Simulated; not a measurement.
# TbBr: from a guess to a relaxed structure, part 3 of 4

The task: take a trial cell of TbBr to zero force and stress.

DFT PBE, scalar-relativistic, plane waves, PAW; 4f electrons in the core of a trivalent norm-conserving potential. Earlier steps stand in the parts before.

### Step 4. Another rough relaxation

The end of the coarse run is made exact in the group found at a tolerance of 0.06 Å and reduced to its primitive cell.

input.yaml

```yaml
crystal:
  lattice:
    - [2.3500432581, -6.2879139693, 0.0]
    - [2.3500432581, 6.2879139693, 0.0]
    - [0.0, 0.0, 3.5681716103]
  atoms:
    - { symbol: Tb, position: [0.3537763305, 0.6462236695, 0.75] }
    - { symbol: Tb, position: [0.6462236695, 0.3537763305, 0.25] }
    - { symbol: Br, position: [0.1219292346, 0.8780707654, 0.75] }
    - { symbol: Br, position: [0.8780707654, 0.1219292346, 0.25] }
basis:
  ecutwfc: 690
kpoints:
  mp_grid: { grid: [4, 4, 6] }
hamiltonian:
  xc: pbe
  pseudopotentials:
    kind: paw
    paw: { Tb: "pseudopotentials/pbe/nc/lanthanide_3plus/Tb.nc.paw" }
scf:
  occupations: { method: gaussian, width: 0.1 }
  lower_state_search: "off"
output:
  forces: true
  stress: true
  eigenvalues: true
relax:
  adjacent_minimum: "off"
  f_tol: 0.04
  max_steps: 70
  cell: { stress_tol: 0.4 }
```

Launch:

```bash
$ dft run input.yaml --threads 1 --pin off --max-ram 2560MiB --backend cpu --events-out ev --progress --plain --runs-dir out
```

The program printed:

```text
Warning: RAYON_NUM_THREADS=1 ignored (pool sized by the plan → 1); use --threads N
Tb: read from a norm-conserving record beside PAW files; such a site has no one-centre terms, and under a hybrid no exact exchange with its core (scaled_semilocal), whatever hamiltonian.pseudopotentials.frozen_core_exchange says
Engine: dft, x86_64-unknown-linux-gnu
Pseudopotentials: kind: paw
Pseudopotential: Tb, nc, valence charge 11, recommended cutoff 680.284656 eV (normal), <dir>
Pseudopotential: Br, paw, valence charge 7, recommended cutoff 420 eV (normal), Br.paw
Functional definition: PBE
  parameter kappa = 0.804
  parameter beta = 0.06672455060314922
  exchange = pbe_x(kappa = kappa, mu = beta*pi^2/3)
  correlation = pbe_c(beta = beta)
Crystal: 4 atoms, lattice volume = 105.453 Å³
Basis set: ecut = 690 eV, 4359 PW (Γ), exchange–correlation on 120×120×64 points (8 copies of the dense FFT grid, shifted against one another)
Bands: 22, of which v1, the nominal top of the filled ones, is band 18 counted from 1 (17 counted from 0)
Symmetry: 8 space group operations
Space group: Cmcm (ITA 63), of the structure as read, at distance tolerance 4.7e-5 Å
k-points: 28 of 96
Non-local potential: Tb, projectors of the file, l = 0: 2, l = 1: 2, l = 2: 2, l = 3: 1
Non-local potential: Br, projectors of the file, l = 0: 2, l = 1: 2, l = 2: 2
PAW form: soft (Blöchl's): semilocal exchange-correlation on the pseudo side does not see the compensation charge
PAW one-centre angular grid: Br, 110 points (default); XC on 64 Gauss nodes
Initial density: superposition of atomic densities (chi_scale 0.1, normalization cell)
Initial wavefunctions: pseudopotential atomic-orbital guess
Functional: x = pbe(κ = 0.804, μ = 0.2195149727645171), c = pbe(β = 0.06672455060314922)
SCF iter   1: F=—  HF=-7890.999423 eV  |F-HF|=—  |Δ(HF+E_count)|=         —  Δρ=1.75e-2  dr2=7.15e-1  ethr=3.10e-3  ⟨swp⟩=6.8  Hψ=2985  notcnv=0
preconditioner: auto → Kerker (q_TF=auto, 2.281 Å⁻¹)  [metal: Δε(μ)=0.040 eV  Ē_g=5.802 eV  σ=0.100 eV  W_gap=0.21  n_scr=26 (ndim 8)  ℏωp=14.5 eV  f_vac=0.000  D(μ)=4.06/eV (n_scr^D=26)]
SCF iter   2: F=—  HF=-7890.898726 eV  |F-HF|=—  |Δ(HF+E_count)|=   1.01e-1  Δρ=1.10e-2  dr2=3.39e-1  ethr=1.99e-3  ⟨swp⟩=1.2  Hψ=850  notcnv=0
SCF iter   3: F=—  HF=-7890.815686 eV  |F-HF|=—  |Δ(HF+E_count)|=   8.30e-2  Δρ=2.68e-3  dr2=1.17e-2  ethr=9.41e-4  ⟨swp⟩=2.8  Hψ=1069  notcnv=0
SCF iter   4: F=—  HF=-7890.814763 eV  |F-HF|=—  |Δ(HF+E_count)|=   9.23e-4  Δρ=6.42e-4  dr2=1.45e-3  ethr=3.26e-5  ⟨swp⟩=2.9  Hψ=1263  notcnv=0
SCF iter   5: F=—  HF=-7890.814620 eV  |F-HF|=—  |Δ(HF+E_count)|=   1.43e-4  Δρ=2.40e-4  dr2=1.12e-4  ethr=4.04e-6  ⟨swp⟩=2.8  Hψ=910  notcnv=0
SCF iter   6: F=—  HF=-7890.814634 eV  |F-HF|=—  |Δ(HF+E_count)|=   1.47e-5  Δρ=5.94e-5  dr2=1.18e-5  ethr=3.12e-7  ⟨swp⟩=2.7  Hψ=979  notcnv=0
SCF iter   7: F=—  HF=-7890.814686 eV  |F-HF|=—  |Δ(HF+E_count)|=   5.22e-5  Δρ=1.12e-5  dr2=2.55e-7  ethr=3.28e-8  ⟨swp⟩=2.6  Hψ=895  notcnv=0
SCF iter   8: F=-7890.814686 eV  HF=-7890.814686 eV  |F-HF|=8.30e-10  |Δ(HF+E_count)|=   8.93e-9  Δρ=3.36e-6  dr2=1.65e-8  ethr=2.78e-10  ⟨swp⟩=8.9  Hψ=3359  notcnv=0
SCF 1 converged in 8 iterations: F = -7890.814686 eV  dr2 = 1.65e-8
relax step   1: F+E_penalty+E_count = -7890.81468644 eV  Δ(F+E_penalty+E_count) = +0.000e0 eV  max|allowed force component| = 7.961e-2 eV/Å  Δτ_max = 0.0000 Å  P = +0.016 GPa  Ω = 105.453 Å³  (8 SCF iters, dr2 threshold 1.00e-7 eV, accepted)
Crystal: 4 atoms, lattice volume = 105.199 Å³
Basis set: ecut = 690 eV, 4379 PW (Γ), exchange–correlation on 120×120×64 points (8 copies of the dense FFT grid, shifted against one another)
Initial density: handed on by an earlier stage of this run
Initial wavefunctions: those handed on with the density
iter 1 solved again at ethr=1.45e-4 eV; its pass at ethr=3.10e-3 eV (dr2=5.24e-2 eV) is discarded
SCF iter   1: F=—  HF=-7890.852132 eV  |F-HF|=—  |Δ(HF+E_count)|=         —  Δρ=4.02e-3  dr2=5.19e-2  ethr=1.45e-4  ⟨swp⟩=2.3  Hψ=4279  notcnv=0
preconditioner: auto → Kerker (q_TF=auto, 2.282 Å⁻¹)  [metal: Δε(μ)=0.022 eV  Ē_g=6.006 eV  σ=0.100 eV  W_gap=0.12  n_scr=26 (ndim 8)  ℏωp=14.5 eV  f_vac=0.000  D(μ)=3.25/eV (n_scr^D=26)]
SCF iter   2: F=—  HF=-7890.846041 eV  |F-HF|=—  |Δ(HF+E_count)|=   6.09e-3  Δρ=2.51e-3  dr2=2.33e-2  ethr=1.44e-4  ⟨swp⟩=1.6  Hψ=646  notcnv=0
SCF iter   3: F=—  HF=-7890.841008 eV  |F-HF|=—  |Δ(HF+E_count)|=   5.03e-3  Δρ=3.62e-4  dr2=1.58e-4  ethr=6.46e-5  ⟨swp⟩=2.3  Hψ=897  notcnv=0
SCF iter   4: F=—  HF=-7890.841089 eV  |F-HF|=—  |Δ(HF+E_count)|=   8.09e-5  Δρ=9.59e-5  dr2=1.02e-5  ethr=4.40e-7  ⟨swp⟩=2.9  Hψ=1141  notcnv=0
SCF iter   5: F=—  HF=-7890.841090 eV  |F-HF|=—  |Δ(HF+E_count)|=   1.09e-6  Δρ=2.44e-5  dr2=1.30e-6  ethr=2.83e-8  ⟨swp⟩=2.4  Hψ=1108  notcnv=0
SCF iter   6: F=-7890.841090 eV  HF=-7890.841090 eV  |F-HF|=6.66e-10  |Δ(HF+E_count)|=   5.18e-8  Δρ=7.71e-6  dr2=9.01e-8  ethr=1.11e-9  ⟨swp⟩=9.7  Hψ=3443  notcnv=0
SCF 2 converged in 6 iterations: F = -7890.841090 eV  dr2 = 9.01e-8
relax step   2: F+E_penalty+E_count = -7890.84109029 eV  Δ(F+E_penalty+E_count) = -2.640e-2 eV  max|allowed force component| = 6.232e-2 eV/Å  Δτ_max = 0.0391 Å  P = +0.443 GPa  Ω = 105.199 Å³  energy of the carried Pulay correction = +8.152e-6 eV  (6 SCF iters, dr2 threshold 4.00e-7 eV, accepted)
Crystal: 4 atoms, lattice volume = 107.413 Å³
Basis set: ecut = 690 eV, 4455 PW (Γ), exchange–correlation on 120×120×64 points (8 copies of the dense FFT grid, shifted against one another)
iter 1 solved again at ethr=1.87e-3 eV; its pass at ethr=3.10e-3 eV (dr2=6.72e-1 eV) is discarded
SCF iter   1: F=—  HF=-7891.021004 eV  |F-HF|=—  |Δ(HF+E_count)|=         —  Δρ=1.30e-2  dr2=6.71e-1  ethr=1.87e-3  ⟨swp⟩=1.1  Hψ=4713  notcnv=0
preconditioner: auto → Kerker (q_TF=auto, 2.274 Å⁻¹)  [metal: Δε(μ)=0.171 eV  Ē_g=5.813 eV  σ=0.100 eV  W_gap=0.50  n_scr=26 (ndim 8)  ℏωp=14.3 eV  f_vac=0.000  D(μ)=1.12/eV (n_scr^D=6)]
SCF iter   2: F=—  HF=-7890.938977 eV  |F-HF|=—  |Δ(HF+E_count)|=   8.20e-2  Δρ=8.14e-3  dr2=3.07e-1  ethr=1.87e-3  ⟨swp⟩=1.2  Hψ=624  notcnv=0
SCF iter   3: F=—  HF=-7890.875825 eV  |F-HF|=—  |Δ(HF+E_count)|=   6.32e-2  Δρ=1.42e-3  dr2=2.29e-3  ethr=8.54e-4  ⟨swp⟩=3.0  Hψ=1041  notcnv=0
SCF iter   4: F=—  HF=-7890.876582 eV  |F-HF|=—  |Δ(HF+E_count)|=   7.57e-4  Δρ=4.15e-4  dr2=5.84e-4  ethr=6.36e-6  ⟨swp⟩=3.1  Hψ=1304  notcnv=0
SCF iter   5: F=—  HF=-7890.876505 eV  |F-HF|=—  |Δ(HF+E_count)|=   7.75e-5  Δρ=1.19e-4  dr2=2.02e-5  ethr=1.62e-6  ⟨swp⟩=2.6  Hψ=908  notcnv=0
SCF iter   6: F=—  HF=-7890.876557 eV  |F-HF|=—  |Δ(HF+E_count)|=   5.29e-5  Δρ=3.84e-5  dr2=3.68e-6  ethr=5.60e-8  ⟨swp⟩=3.1  Hψ=1182  notcnv=0
SCF iter   7: F=-7890.876557 eV  HF=-7890.876558 eV  |F-HF|=7.12e-8  |Δ(HF+E_count)|=   4.82e-9  Δρ=1.02e-5  dr2=2.08e-7  ethr=1.11e-9  ⟨swp⟩=6.9  Hψ=3633  notcnv=0
SCF 3 converged in 7 iterations: F = -7890.876557 eV  dr2 = 2.08e-7
relax step   3: F+E_penalty+E_count = -7890.87655743 eV  Δ(F+E_penalty+E_count) = -3.547e-2 eV  max|allowed force component| = 6.121e-2 eV/Å  Δτ_max = 0.1904 Å  P = +0.493 GPa  Ω = 107.413 Å³  energy of the carried Pulay correction = -6.228e-5 eV  (7 SCF iters, dr2 threshold 4.00e-7 eV, accepted)
Crystal: 4 atoms, lattice volume = 111.290 Å³
Basis set: ecut = 690 eV, 4575 PW (Γ), exchange–correlation on 120×120×64 points (8 copies of the dense FFT grid, shifted against one another)
iter 1 solved again at ethr=2.86e-4 eV; its pass at ethr=3.10e-3 eV (dr2=1.03e-1 eV) is discarded
SCF iter   1: F=—  HF=-7890.793717 eV  |F-HF|=—  |Δ(HF+E_count)|=         —  Δρ=6.91e-3  dr2=1.04e-1  ethr=2.86e-4  ⟨swp⟩=1.9  Hψ=4613  notcnv=0
preconditioner: auto → Kerker (q_TF=auto, 2.260 Å⁻¹)  [metal: Δε(μ)=0.045 eV  Ē_g=5.651 eV  σ=0.100 eV  W_gap=0.25  n_scr=26 (ndim 8)  ℏωp=14.1 eV  f_vac=0.000  D(μ)=3.01/eV (n_scr^D=18)]
SCF iter   2: F=—  HF=-7890.780419 eV  |F-HF|=—  |Δ(HF+E_count)|=   1.33e-2  Δρ=4.12e-3  dr2=4.30e-2  ethr=2.86e-4  ⟨swp⟩=1.4  Hψ=629  notcnv=0
SCF iter   3: F=—  HF=-7890.771903 eV  |F-HF|=—  |Δ(HF+E_count)|=   8.52e-3  Δρ=6.02e-4  dr2=4.99e-4  ethr=1.20e-4  ⟨swp⟩=2.3  Hψ=906  notcnv=0
SCF iter   4: F=—  HF=-7890.772012 eV  |F-HF|=—  |Δ(HF+E_count)|=   1.09e-4  Δρ=1.68e-4  dr2=9.34e-5  ethr=1.38e-6  ⟨swp⟩=3.2  Hψ=1179  notcnv=0
SCF iter   5: F=—  HF=-7890.772066 eV  |F-HF|=—  |Δ(HF+E_count)|=   5.39e-5  Δρ=5.84e-5  dr2=6.23e-6  ethr=2.60e-7  ⟨swp⟩=2.6  Hψ=869  notcnv=0
SCF iter   6: F=—  HF=-7890.772066 eV  |F-HF|=—  |Δ(HF+E_count)|=   1.59e-8  Δρ=1.92e-5  dr2=1.17e-6  ethr=1.73e-8  ⟨swp⟩=2.5  Hψ=1042  notcnv=0
SCF iter   7: F=-7890.772066 eV  HF=-7890.772066 eV  |F-HF|=9.70e-9  |Δ(HF+E_count)|=   2.34e-8  Δρ=5.53e-6  dr2=4.53e-8  ethr=1.11e-9  ⟨swp⟩=9.5  Hψ=3434  notcnv=0
SCF 4 converged in 7 iterations: F = -7890.772066 eV  dr2 = 4.53e-8
relax step   4: F+E_penalty+E_count = -7890.77206607 eV  Δ(F+E_penalty+E_count) = +1.045e-1 eV  max|allowed force component| = 4.600e-1 eV/Å  Δτ_max = 0.1512 Å  P = +0.627 GPa  Ω = 111.290 Å³  energy of the carried Pulay correction = -1.821e-4 eV  (7 SCF iters, dr2 threshold 4.00e-7 eV, rejected (line search))
Crystal: 4 atoms, lattice volume = 109.768 Å³
Basis set: ecut = 690 eV, 4535 PW (Γ), exchange–correlation on 120×120×64 points (8 copies of the dense FFT grid, shifted against one another)
iter 1 solved again at ethr=4.88e-4 eV; its pass at ethr=3.10e-3 eV (dr2=1.76e-1 eV) is discarded
SCF iter   1: F=—  HF=-7890.910075 eV  |F-HF|=—  |Δ(HF+E_count)|=         —  Δρ=7.81e-3  dr2=1.77e-1  ethr=4.88e-4  ⟨swp⟩=1.9  Hψ=4542  notcnv=0
preconditioner: auto → Resta (q_TF=auto, 2.266 Å⁻¹)  ε∞=6.9  [insulator: Δε(μ)=0.121 eV  Ē_g=5.814 eV  σ=0.100 eV  W_gap=0.60  n_scr=26 (ndim 8)  ℏωp=14.2 eV  f_vac=0.000  D(μ)=2.14/eV (n_scr^D=8)  ε∞_Penn≈6.9]
SCF iter   2: F=—  HF=-7890.882013 eV  |F-HF|=—  |Δ(HF+E_count)|=   2.81e-2  Δρ=3.93e-3  dr2=3.78e-2  ethr=4.88e-4  ⟨swp⟩=1.6  Hψ=654  notcnv=0
preconditioner: auto → Kerker (q_TF=auto, 2.266 Å⁻¹)  [metal: Δε(μ)=0.113 eV  Ē_g=5.807 eV  σ=0.100 eV  W_gap=0.50  n_scr=26 (ndim 8)  ℏωp=14.2 eV  f_vac=0.000  D(μ)=1.81/eV (n_scr^D=6)]
SCF iter   3: F=—  HF=-7890.875394 eV  |F-HF|=—  |Δ(HF+E_count)|=   6.62e-3  Δρ=6.37e-4  dr2=7.62e-4  ethr=1.05e-4  ⟨swp⟩=2.2  Hψ=885  notcnv=0
SCF iter   4: F=—  HF=-7890.875405 eV  |F-HF|=—  |Δ(HF+E_count)|=   1.08e-5  Δρ=1.18e-4  dr2=1.67e-5  ethr=2.12e-6  ⟨swp⟩=3.4  Hψ=1259  notcnv=0
SCF iter   5: F=—  HF=-7890.875408 eV  |F-HF|=—  |Δ(HF+E_count)|=   3.71e-6  Δρ=3.10e-5  dr2=3.22e-6  ethr=4.64e-8  ⟨swp⟩=3.1  Hψ=1173  notcnv=0
SCF iter   6: F=—  HF=-7890.875463 eV  |F-HF|=—  |Δ(HF+E_count)|=   5.45e-5  Δρ=1.05e-5  dr2=2.74e-7  ethr=8.94e-9  ⟨swp⟩=2.6  Hψ=863  notcnv=0
SCF iter   7: F=—  HF=-7890.875463 eV  |F-HF|=—  |Δ(HF+E_count)|=   4.04e-8  Δρ=2.73e-6  dr2=3.58e-8  ethr=7.60e-10  ⟨swp⟩=2.8  Hψ=997  notcnv=0
SCF iter   8: F=-7890.875463 eV  HF=-7890.875463 eV  |F-HF|=2.22e-10  |Δ(HF+E_count)|=   4.17e-9  Δρ=7.46e-7  dr2=1.22e-9  ethr=7.11e-12  ⟨swp⟩=7.0  Hψ=3693  notcnv=0
SCF 5 converged in 8 iterations: F = -7890.875463 eV  dr2 = 1.22e-9
relax step   5: F+E_penalty+E_count = -7890.87546273 eV  Δ(F+E_penalty+E_count) = +1.095e-3 eV  max|allowed force component| = 1.389e-1 eV/Å  Δτ_max = 0.0288 Å  P = -0.438 GPa  Ω = 109.768 Å³  energy of the carried Pulay correction = -1.356e-4 eV  (8 SCF iters, rejected (line search))
Crystal: 4 atoms, lattice volume = 108.157 Å³
Basis set: ecut = 690 eV, 4463 PW (Γ), exchange–correlation on 120×120×64 points (8 copies of the dense FFT grid, shifted against one another)
iter 1 solved again at ethr=5.28e-5 eV; its pass at ethr=3.10e-3 eV (dr2=1.90e-2 eV) is discarded
SCF iter   1: F=—  HF=-7890.886683 eV  |F-HF|=—  |Δ(HF+E_count)|=         —  Δρ=2.23e-3  dr2=1.88e-2  ethr=5.28e-5  ⟨swp⟩=2.4  Hψ=4106  notcnv=0
preconditioner: auto → Resta (q_TF=auto, 2.271 Å⁻¹)  ε∞=7.1  [insulator: Δε(μ)=0.120 eV  Ē_g=5.789 eV  σ=0.100 eV  W_gap=0.60  n_scr=26 (ndim 8)  ℏωp=14.3 eV  f_vac=0.000  D(μ)=1.19/eV (n_scr^D=6)  ε∞_Penn≈7.1]
SCF iter   2: F=—  HF=-7890.883492 eV  |F-HF|=—  |Δ(HF+E_count)|=   3.19e-3  Δρ=1.14e-3  dr2=4.34e-3  ethr=5.24e-5  ⟨swp⟩=1.9  Hψ=675  notcnv=0
SCF iter   3: F=—  HF=-7890.882622 eV  |F-HF|=—  |Δ(HF+E_count)|=   8.70e-4  Δρ=1.61e-4  dr2=6.03e-5  ethr=1.21e-5  ⟨swp⟩=2.5  Hψ=889  notcnv=0
SCF iter   4: F=—  HF=-7890.882622 eV  |F-HF|=—  |Δ(HF+E_count)|=   3.84e-7  Δρ=5.06e-5  dr2=5.22e-6  ethr=1.68e-7  ⟨swp⟩=3.3  Hψ=1142  notcnv=0
SCF iter   5: F=—  HF=-7890.882623 eV  |F-HF|=—  |Δ(HF+E_count)|=   9.16e-7  Δρ=9.44e-6  dr2=2.48e-7  ethr=1.45e-8  ⟨swp⟩=2.8  Hψ=956  notcnv=0
SCF iter   6: F=—  HF=-7890.882678 eV  |F-HF|=—  |Δ(HF+E_count)|=   5.44e-5  Δρ=2.56e-6  dr2=9.08e-9  ethr=6.89e-10  ⟨swp⟩=3.1  Hψ=1010  notcnv=0
SCF iter   7: F=-7890.882678 eV  HF=-7890.882678 eV  |F-HF|=8.12e-10  |Δ(HF+E_count)|=   6.02e-9  Δρ=5.39e-7  dr2=1.28e-9  ethr=7.11e-12  ⟨swp⟩=8.5  Hψ=3402  notcnv=0
SCF 6 converged in 7 iterations: F = -7890.882678 eV  dr2 = 1.28e-9
relax step   6: F+E_penalty+E_count = -7890.88267768 eV  Δ(F+E_penalty+E_count) = -6.120e-3 eV  max|allowed force component| = 2.405e-2 eV/Å  Δτ_max = 0.0145 Å  P = +0.213 GPa  Ω = 108.157 Å³  energy of the carried Pulay correction = -8.561e-5 eV  (7 SCF iters, accepted)
Basis set: ecut = 690 eV, 4463 PW (Γ), exchange–correlation on 120×120×60 points (8 copies of the dense FFT grid, shifted against one another)
Initial wavefunctions: pseudopotential atomic-orbital guess (no wavefunctions were taken with the density)
iter 1 solved again at ethr=1.13e-6 eV; its pass at ethr=3.10e-3 eV (dr2=4.05e-4 eV) is discarded
SCF iter   1: F=—  HF=-7890.883423 eV  |F-HF|=—  |Δ(HF+E_count)|=         —  Δρ=8.87e-5  dr2=5.78e-7  ethr=1.13e-6  ⟨swp⟩=4.2  Hψ=5003  notcnv=0
eigensolver tolerance schedule: the retry pair's looser diagonalisation over-reported the residual by 699.53 of it (diagonalisation noise at 0.34 of the residual, at the tolerance the schedule requests for it); recorded, not acted on — ethr = c·dr2/N_el stays at c = 1.0e-1
preconditioner: auto → Kerker (q_TF=auto, 2.271 Å⁻¹)  [metal: Δε(μ)=0.088 eV  Ē_g=5.806 eV  σ=0.100 eV  W_gap=0.45  n_scr=26 (ndim 8)  ℏωp=14.3 eV  f_vac=0.000  D(μ)=1.31/eV (n_scr^D=6)]
SCF iter   2: F=—  HF=-7890.883429 eV  |F-HF|=—  |Δ(HF+E_count)|=   5.49e-6  Δρ=4.61e-5  dr2=1.53e-7  ethr=1.61e-9  ⟨swp⟩=4.4  Hψ=1465  notcnv=0
SCF iter   3: F=-7890.883429 eV  HF=-7890.883429 eV  |F-HF|=1.12e-9  |Δ(HF+E_count)|=   7.21e-7  Δρ=2.41e-6  dr2=1.38e-9  ethr=7.11e-12  ⟨swp⟩=7.5  Hψ=3762  notcnv=0
SCF 7 converged in 3 iterations: F = -7890.883429 eV  dr2 = 1.38e-9
relax step   7: F+E_penalty+E_count = -7890.88342931 eV  Δ(F+E_penalty+E_count) = -7.516e-4 eV  max|allowed force component| = 2.405e-2 eV/Å  Δτ_max = 0.0000 Å  P = +0.231 GPa  Ω = 108.157 Å³  stress off target by 3.76e-1 GPa  SCF on the basis re-selected at this cell (its energy is not comparable with the rows above)  (3 SCF iters)
basis re-selected at this cell: Δ(F+E_penalty+E_count) = -7.516e-4 eV, ΔP = +0.018 GPa vs the last step (what re-selecting the basis moved, of the pressure what is left beyond the Pulay correction that the steps carried, after the strain that the cell walked since its last selection, with what the two solves' SCF thresholds leave and, on support functions, any second-order correction that the steps lacked; it is no measure of the basis error at this ecutwfc). The dense FFT grid was sized anew with the basis: this SCF ran on 60×60×30 points, the steps before it on 60×60×32, so part of this shift can come from that change (see relax.cell in the input reference). This SCF's stress stands 3.76e-1 GPa from its target on what of the cell is left free (relax.cell.stress_tol is 4.00e-1 GPa) and its largest allowed force component is 2.41e-2 eV/Å (relax.f_tol is 4.00e-2 eV/Å): within both
SCF converged after 3 iterations
Free energy (F): -7890.883429 eV
Harris-Foulkes:  -7890.883429 eV  (|F-HF|=1.12e-9)
Internal energy: -7890.876898 eV  (E = F + TS)
E sigma→0 (E₀):  -7890.880164 eV
Entropy (-TS):   -0.006531 eV (-1.633 meV/atom)
Fermi energy:    10.652045 eV
--- Per-component energies (eV) ---
  E_band       = -234.126848
  E_kinetic    = 830.768778
  E_local      = -1438.347093  (includes V_loc(G=0)·N_el)
  E_nonlocal   = 203.715491
  E_hartree    = 398.330542
  E_xc         = -1116.619647
  E_vxc        = -603.433140  (∫ρ·V_xc dr)
  E_paw        = -4493.620090  (= ΣΔE_a)
  E_vpaw       = -23.491730  (= ΣTr[D̂ρ^β])
  E_aug_tail   = -0.000000  (compensation charges beyond the density's cutoff)
  E_ewald      = -2275.104878
  E_smearing   = -0.006531  (= −TS)
  E_closure    = 0.000000  (closes the sum)
  Σ components = -7890.883429   (vs F -7890.883429, Δ=0.00e0)
--- Forces (eV/Å), atoms counted from 1 ---
  atom   1  Tb     0.00000000     0.02405468     0.00000000
  atom   2  Tb     0.00000000    -0.02405468     0.00000000
  atom   3  Br     0.00000000    -0.01777629     0.00000000
  atom   4  Br     0.00000000     0.01777629     0.00000000
  max |Σ_I F_I| component: 3.47e-18 eV/Å
--- Stress (GPa, compression-positive) ---
        0.258384       0.000000       0.000000
        0.000000       0.057349       0.000000
        0.000000       0.000000       0.375873
  P = ⅓ Tr σ = 0.2305 GPa (2.305 kbar)
--- Band table (eV; the first three rows and the last of 28) ---
  k-point 0: bands = ["-36.2705", "-36.2497", "-13.1997", "-13.1965", "-13.0978", "-12.7877", "-12.6830", "-12.6183", "-7.3510", "-7.0106", "3.7633", "4.5176", "4.7772", "5.7233", "6.2224", "6.6168", "8.1198", "8.8606", "10.8205", "11.3475", "11.4435", "11.6065"]
  k-point 1: bands = ["-36.2624", "-36.2443", "-13.1819", "-13.1792", "-13.0655", "-12.8229", "-12.7798", "-12.7532", "-7.2044", "-6.9043", "3.9356", "4.3811", "4.5941", "5.1624", "5.4652", "5.7228", "8.7433", "9.7057", "11.2291", "11.4763", "11.5170", "11.6524"]
  k-point 2: bands = ["-36.2451", "-36.2346", "-13.1459", "-13.1443", "-13.0484", "-13.0340", "-12.9631", "-12.8205", "-6.8810", "-6.6992", "3.7305", "3.8936", "4.1198", "4.2310", "4.4141", "5.5354", "9.7886", "10.4589", "11.5868", "11.7892", "11.9480", "12.1801"]
  k-point 27: bands = ["-36.2330", "-36.2330", "-13.1909", "-13.1909", "-13.1273", "-13.1273", "-12.8465", "-12.8465", "-6.6378", "-6.6378", "3.0028", "3.0028", "4.0578", "4.0578", "5.1394", "5.1394", "10.7154", "10.7154", "11.7441", "11.7441", "12.1348", "12.1348"]
--- Relaxed structure (6 steps of the walk, 4 accepted, 1 SCFs on fresh bases) ---
  F+E_penalty+E_count = -7890.88342931 eV   max|allowed force component| = 2.405e-2 eV/Å   (the final SCF, on the basis selected at the relaxed cell)
  cell:  # Å, volume = 108.1572 Å³
    - [2.504566143428669, -6.186529578668309, 0.0]
    - [2.504566143428669, 6.186529578668309, 0.0]
    - [0.0, 0.0, 3.4901631853569004]
  atoms:
    - { symbol: Tb, position: [0.3729381470031645, 0.6270618529968355, 0.75] }
    - { symbol: Tb, position: [0.6270618529968355, 0.3729381470031645, 0.25] }
    - { symbol: Br, position: [0.13308537144941202, 0.866914628550588, 0.75] }
    - { symbol: Br, position: [0.866914628550588, 0.13308537144941202, 0.25] }
```

It took 2.6 min on 1 thread of AMD EPYC (Zen 3), shared host; peak memory 0.49 GiB.

Step by step:

| step | energy from step 1 (eV/cell) | largest force component (eV/Å) | pressure (GPa) | volume (Å³) |
| --- | --- | --- | --- | --- |
| 1 | 0.0000 | 0.0796 | 0.02 | 105.45 |
| 2 | -0.0264 | 0.0623 | 0.44 | 105.20 |
| 3 | -0.0619 | 0.0612 | 0.49 | 107.41 |
| 4 | 0.0426 | 0.4600 | 0.63 | 111.29 |
| 5 | -0.0608 | 0.1389 | -0.44 | 109.77 |
| 6 | -0.0680 | 0.0241 | 0.21 | 108.16 |
| 7 | -0.0687 | 0.0241 | 0.23 | 108.16 |

Step 1 is the start. Step 7 repeats the geometry before it on a plane-wave basis chosen anew for that cell, so its energy need not be comparable with the rows above. Steps 4, 5 were tried and not accepted.

Lengths and angles in the start's conventional setting:

|  | before | after | change |
| --- | --- | --- | --- |
| a (Å) | 4.700 | 5.009 | +6.6 % |
| b (Å) | 12.576 | 12.373 | -1.6 % |
| c (Å) | 3.568 | 3.490 | -2.2 % |
| volume (Å³/atom) | 26.36 | 27.04 | +2.6 % |
| shortest distance (Å) | 2.916 | 2.968 | +1.8 % |
| space group (0.01 Å) | Cmcm | Cmcm | same |

Forces and stress were held to the start's 8 operations: a distortion of lower symmetry was not tested.

(Continued in part 4 of 4.)
